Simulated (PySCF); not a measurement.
**One shape, several levels: GaSiH4SF (SMILES [F][GaH][S][SiH3])**

We compute a comparison of 6 runs (HF/STO-3G, HF/6-31G**, B3LYP/6-31G*, BLYP/def2-SVP, PBE0/def2-SVP, MP2/pcseg-1) of GaSiH4SF. Input form: a Python script.

The calculation is run with PySCF 2.14.0.

2 further runs of the same task are left out: 2 set aside as unsound or not needed.

### Step 1. The molecule

GaSiH4SF: 8 atoms, total charge 0, spin state singlet. SMILES: `[F][GaH][S][SiH3]`. The shape comes from GFN2-xTB, which is rough for such elements, and wasn't checked as a minimum. This is one conformer, not always the lowest.

Bond lengths: F1–Ga2 1.762 Å, Ga2–S3 2.211 Å, S3–Si4 2.187 Å, Ga2–H5 1.543 Å, Si4–H6 1.464 Å, Si4–H7 1.457 Å, Si4–H8 1.464 Å. Angles: F1–Ga2–S3 118.2°, Ga2–S3–Si4 96.8°, F1–Ga2–H5 110.9°, S3–Ga2–H5 130.9°, S3–Si4–H6 108.0°, S3–Si4–H7 100.5°, S3–Si4–H8 108.0°, H6–Si4–H7 113.1°, H6–Si4–H8 113.1°, H7–Si4–H8 113.1°.

### Step 2. Energy and gradient at HF/STO-3G (run 1)

File run.py:

```python
from pyscf import gto

mol = gto.M(
    atom='''
F     -1.752513     3.650365    -0.516802
Ga     1.439291     2.932893    -1.132475
S      2.772077    -0.952724    -0.372616
Si    -0.860109    -2.479321     0.872940
H      2.849046     5.268783    -2.159333
H     -1.632213    -1.102126     3.143994
H     -0.159153    -5.093209     1.379802
H     -2.656407    -2.224680    -1.215491
''',
    max_memory=1860,
    basis='sto-3g',
    unit='bohr',
    verbose=3,
)

myscf = mol.RHF()
myscf.conv_tol = 1e-10
myscf.kernel()
if not myscf.converged:
    myscf = myscf.newton().run(myscf.mo_coeff, myscf.mo_occ)

e_tot = myscf.e_tot
print('E(%s) = %.9f' % ('HF', e_tot))
grad = myscf.nuc_grad_method().kernel()
dip = myscf.dip_moment()
pop, q = myscf.mulliken_pop()
```

Started as:

```
$ OMP_NUM_THREADS=1 python run.py
```

The program printed:

```text
converged SCF energy = -2680.07848017339
[... 9 lines left out ...]
Dipole moment(X, Y, Z, Debye): -0.44642, -0.95954,  0.34727
[... 54 lines left out ...]
charge of    7H =     -0.14086
```

It took 4.8 s on 1 thread of Intel Xeon at 2.70GHz, shared host; peak memory 0.12 GiB.

### Step 3. Energy and gradient at HF/6-31G(d,p) (spherical functions) (run 2)

File job.py:

```python
from pyscf import gto

system = gto.M(
    atom=[
    ('F', (-0.927390, 1.931690, -0.273480)),
    ('Ga', (0.761640, 1.552020, -0.599280)),
    ('S', (1.466920, -0.504160, -0.197180)),
    ('Si', (-0.455150, -1.312000, 0.461940)),
    ('H', (1.507650, 2.788120, -1.142670)),
    ('H', (-0.863730, -0.583220, 1.663730)),
    ('H', (-0.084220, -2.695210, 0.730160)),
    ('H', (-1.405710, -1.177250, -0.643210)),
],
    verbose=4,
    basis='6-31g**',
    max_memory=1860,
)

myscf = system.RHF()
myscf.conv_tol = 1e-10
myscf.kernel()
if not myscf.converged:
    myscf = myscf.newton().run(myscf.mo_coeff, myscf.mo_occ)

e_tot = myscf.e_tot
print('E = %.10f Eh' % e_tot)
grad = myscf.nuc_grad_method().kernel()
myscf.analyze()
```

Started as:

```
$ OMP_NUM_THREADS=1 python job.py
```

The program printed:

```text
PySCF version 2.14.0

[... 92 lines left out ...]
MO #7   energy= -42.5806455509728  occ= 2
[... 18 lines left out ...]
MO #26  energy= -1.23833550613553  occ= 2
[... 18 lines left out ...]
MO #45  energy= 0.22910013218589   occ= 0
[... 18 lines left out ...]
MO #64  energy= 0.861524634056381  occ= 0
[... 18 lines left out ...]
MO #83  energy= 2.23519531856024   occ= 0
[... 18 lines left out ...]
MO #102 energy= 3.63924606566436   occ= 0
[... 113 lines left out ...]
Dipole moment(X, Y, Z, Debye):  0.15664, -0.53689,  0.06013
```

It took 30 s on 1 thread of Intel Xeon at 2.70GHz, shared host; peak memory 0.23 GiB.

Runs 3 to 5 aren't shown in full; the table further down has their settings and results.

### Step 4. Energy and forces at MP2/pcseg-1 (run 6)

File input.xyz:

```xyz
8

F     -0.927390     1.931690    -0.273480
Ga     0.761640     1.552020    -0.599280
S      1.466920    -0.504160    -0.197180
Si    -0.455150    -1.312000     0.461940
H      1.507650     2.788120    -1.142670
H     -0.863730    -0.583220     1.663730
H     -0.084220    -2.695210     0.730160
H     -1.405710    -1.177250    -0.643210
```

File job.py:

```python
from pyscf import gto, scf, mp

mol = gto.M(
    atom='input.xyz',
    basis='pcseg-1',
    charge=0,
    max_memory=1860,
    spin=0,
    verbose=3,
)

hf = scf.RHF(mol)
hf.conv_tol = 1e-10
hf.kernel()
if not hf.converged:
    hf = hf.newton().run(hf.mo_coeff, hf.mo_occ)

pt = mp.MP2(hf, frozen=20).run()
e_final = pt.e_tot
print('Final energy', e_final)
grad = pt.nuc_grad_method().kernel()
hf.analyze()
```

Started as:

```
$ OMP_NUM_THREADS=1 python job.py
```

The program printed:

```text
converged SCF energy = -2711.23933559224
[... 23 lines left out ...]
MO #12  energy= -6.62626486427564  occ= 2
[... 16 lines left out ...]
MO #29  energy= -0.664116397285347 occ= 2
[... 16 lines left out ...]
MO #46  energy= 0.259748605735501  occ= 0
[... 16 lines left out ...]
MO #63  energy= 0.680860467948293  occ= 0
[... 16 lines left out ...]
MO #80  energy= 2.03747970044256   occ= 0
[... 16 lines left out ...]
MO #97  energy= 3.02103286343557   occ= 0
[... 9 lines left out ...]
Dipole moment(X, Y, Z, Debye):  0.34599, -0.67938,  0.05298
```

Run time: 41 s. Hardware: 1 thread of Intel Xeon at 2.70GHz, shared host; peak memory 0.92 GiB.

### Step 5. Overview of the runs

```tsv
run	level	integration grid	frozen core orbitals	energy (Eh)	dipole moment (D) of the reference	HOMO energy (eV)	LUMO energy (eV)	wall time
1	HF/STO-3G	–	–	-2680.078480	1.11	-7.00	5.46	4.8 s
2	HF/6-31G** (spherical functions)	–	–	-2711.258273	0.56	-10.44	1.44	30 s
3	B3LYP/6-31G* (spherical functions)	5	–	-2714.637856	0.62	-7.45	-1.45	49 s
4	BLYP/def2-SVP	5	–	-2714.371560	0.77	-6.33	-1.84	50 s
5	PBE0/def2-SVP	5	–	-2713.720921	0.68	-7.77	-1.21	39 s
6	MP2/pcseg-1	–	20	-2711.724170	0.76	-10.58	1.38	41 s
```

### Step 6. What came out

| quantity | value |
| --- | --- |
| run 6: total energy | -2711.72417 Eh |
| run 6: dipole moment (Hartree–Fock density) | 0.76 D |
| run 6: HOMO energy (Hartree–Fock orbitals) | -10.58 eV |
| run 6: LUMO energy (Hartree–Fock orbitals) | 1.38 eV |
| run 6: HOMO–LUMO gap (Hartree–Fock orbitals) | 11.96 eV |
| run 6: correlation energy (20 core orbitals frozen) | -484.8 mEh |
| run 6: largest force on an atom | 0.983 eV/Å |

Over runs 1, 2, 3, 4, 5 the dipole moment (its size) runs from 0.56 D (HF/6-31G**) to 1.11 D (HF/STO-3G). Over runs 1, 2, 3, 4, 5 the HOMO–LUMO gap runs from 4.49 eV (BLYP/def2-SVP) to 12.46 eV (HF/STO-3G). The two ends differ in method and basis. Totals of different functionals can't be ranked against each other. In run 1 the basis is minimal, so the values are rough. All runs together took 3.6 min, the longest 50 s.
